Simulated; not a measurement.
# Mg7Zr: the cost of one run

Method: DFT PBE, scalar-relativistic, plane waves, PAW.

## Step 1: The system as given

It takes space group F-43m (No. 216, cubic). The conventional cell has a = 9.520 Å, b = 9.520 Å, c = 9.520 Å, α = 90.00°, β = 90.00°, γ = 90.00°. Around Mg (site symmetry 2mm) lie 4 Mg at 2.24 Å. Mg (site symmetry -43m) has 6 Mg at 3.17 Å in its first shell of neighbours. Zr (site symmetry -43m) is surrounded by 12 Mg at 3.46 Å.

As a file:

```
CELL_PARAMETERS angstrom
0.00000 4.76013 4.76013
4.76013 0.00000 4.76013
4.76013 4.76013 0.00000
ATOMIC_POSITIONS crystal
Mg 0.16670 0.83330 0.83330
Mg 0.83330 0.16670 0.16670
Mg 0.83330 0.16670 0.83330
Mg 0.16670 0.83330 0.16670
Mg 0.83330 0.83330 0.16670
Mg 0.16670 0.16670 0.83330
Mg 0.50000 0.50000 0.50000
Zr 0.75000 0.75000 0.75000
```

Recipe of the guess: random cell by space group and Wyckoff sites (F-43m, No. 216). The dimensions are guesses.

## Step 2: The guess as it stands, on a coarse mesh

input.yaml reads:

```yaml
crystal:
  lattice:
    - [0.0, 4.76013337, 4.76013337]
    - [4.76013337, 0.0, 4.76013337]
    - [4.76013337, 4.76013337, 0.0]
  atoms:
    - { symbol: Mg, position: [0.16669846, 0.83330154, 0.83330154] }
    - { symbol: Mg, position: [0.83330154, 0.16669846, 0.16669846] }
    - { symbol: Mg, position: [0.83330154, 0.16669846, 0.83330154] }
    - { symbol: Mg, position: [0.16669846, 0.83330154, 0.16669846] }
    - { symbol: Mg, position: [0.83330154, 0.83330154, 0.16669846] }
    - { symbol: Mg, position: [0.16669846, 0.16669846, 0.83330154] }
    - { symbol: Mg, position: [0.5, 0.5, 0.5] }
    - { symbol: Zr, position: [0.75, 0.75, 0.75] }
basis:
  ecutwfc: 420
kpoints:
  mp_grid: { grid: [4, 4, 4] }
hamiltonian:
  xc: pbe
scf:
  occupations: { method: gaussian, width: 0.1 }
  lower_state_search: "off"
output:
  forces: true
  stress: true
  eigenvalues: true
```

The run is started by

```
dft run input.yaml --threads 1 --pin off --max-ram 2560MiB --backend cpu --events-out ev --progress --plain --runs-dir out
```

What time and memory should one allow on 1 thread of AMD EPYC 9R14 (Zen 4), shared host?

About 3.3 s, with a peak of 0.46 GiB.
